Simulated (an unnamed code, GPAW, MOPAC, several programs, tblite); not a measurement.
**CSiHF (chair-type functionalised monolayer) from semi-empirical methods to plane-wave DFT**

CSiHF (chair-type functionalised monolayer), relaxed with r2SCAN in the unnamed code, was computed with several methods. The sheet's in-plane cell has a = 3.104 Å, b = 3.104 Å (γ = 120.0°), and its outermost atoms lie 3.24 Å apart along the normal. C has 1 H at 1.10 Å and 3 Si at 1.88 Å; Si has 1 F at 1.58 Å and 3 C at 1.88 Å; H has 1 C at 1.10 Å; F has 1 Si at 1.58 Å. Note: simulated data, non-magnetic, for a generated structure that need not be the stable one.

```yaml
crystal:
  lattice:
    - [3.10378, 0.00000, 0.00000]
    - [-1.55189, 2.68796, 0.00000]
    - [0.00000, 0.00000, 30.07027]
  atoms:
    - { symbol: C, position: [0.33333, 0.66667, 0.34202] }
    - { symbol: Si, position: [0.66667, 0.33333, 0.32353] }
    - { symbol: H, position: [0.33333, 0.66667, 0.37863] }
    - { symbol: F, position: [0.66667, 0.33333, 0.27094] }
```
Two periodic directions, a and b.

Gaps and times are for a single point on this cell. Times are rough, from shared hosts (Arm Neoverse N1), and each method has its own mesh and cell size. PM6 (MOPAC), PM7 (MOPAC), GFN1-xTB (tblite), GFN2-xTB (tblite) treat a cluster of cells at its zone centre, which samples few k points: where these miss a band edge, the gap comes out too large for that reason alone. Gaps from k meshes are read at a limited set of points (mesh, symmetry points, PBE's band edges), so each method's own least gap may be somewhat smaller. xTB and the PM methods were fitted mostly to molecules, and can miss a solid's gap by electronvolts. Minimal bases can be far off for gaps. GLLB-SC's gap includes the derivative discontinuity. d marks a direct gap, i an indirect one (no mark: not told apart), a dash a value that wasn't computed or didn't pass its checks.

```json
{"method": "GFN1-xTB (tblite)", "kind": "tight binding", "gap (eV)": "5.06", "atoms computed": "64"}
{"method": "PM6 (MOPAC)", "kind": "semi-empirical", "gap (eV)": "10.57", "atoms computed": "64"}
{"method": "GFN2-xTB (tblite)", "kind": "tight binding", "gap (eV)": "4.35", "atoms computed": "64"}
{"method": "PM7 (MOPAC)", "kind": "semi-empirical", "gap (eV)": "9.62", "atoms computed": "64"}
{"method": "light PBE (260 eV and a coarse mesh)", "kind": "light plane-wave", "gap (eV)": "3.44 d", "atoms computed": "4", "processor time": "5 s"}
{"method": "PBE/single zeta (GPAW)", "kind": "small basis", "gap (eV)": "5.67 d", "atoms computed": "4"}
{"method": "PBE", "kind": "semilocal", "gap (eV)": "3.49 d", "atoms computed": "4", "processor time": "19 s"}
{"method": "r2SCAN", "kind": "semilocal", "gap (eV)": "4.17 d", "atoms computed": "4", "processor time": "47 s"}
{"method": "GLLB-SC (GPAW)", "kind": "model potential", "gap (eV)": "6.87", "atoms computed": "4"}
```

Against r2SCAN (4.17 eV) and with closed or daggered gaps left aside, the nearest gap at the points sampled is that of GFN2-xTB (tblite) (+0.18 eV) and the farthest that of PM6 (MOPAC) (+6.40 eV). r2SCAN is only a yardstick of convenience: semilocal gaps usually lie below measured ones, which GLLB-SC and hybrids aim to mend.
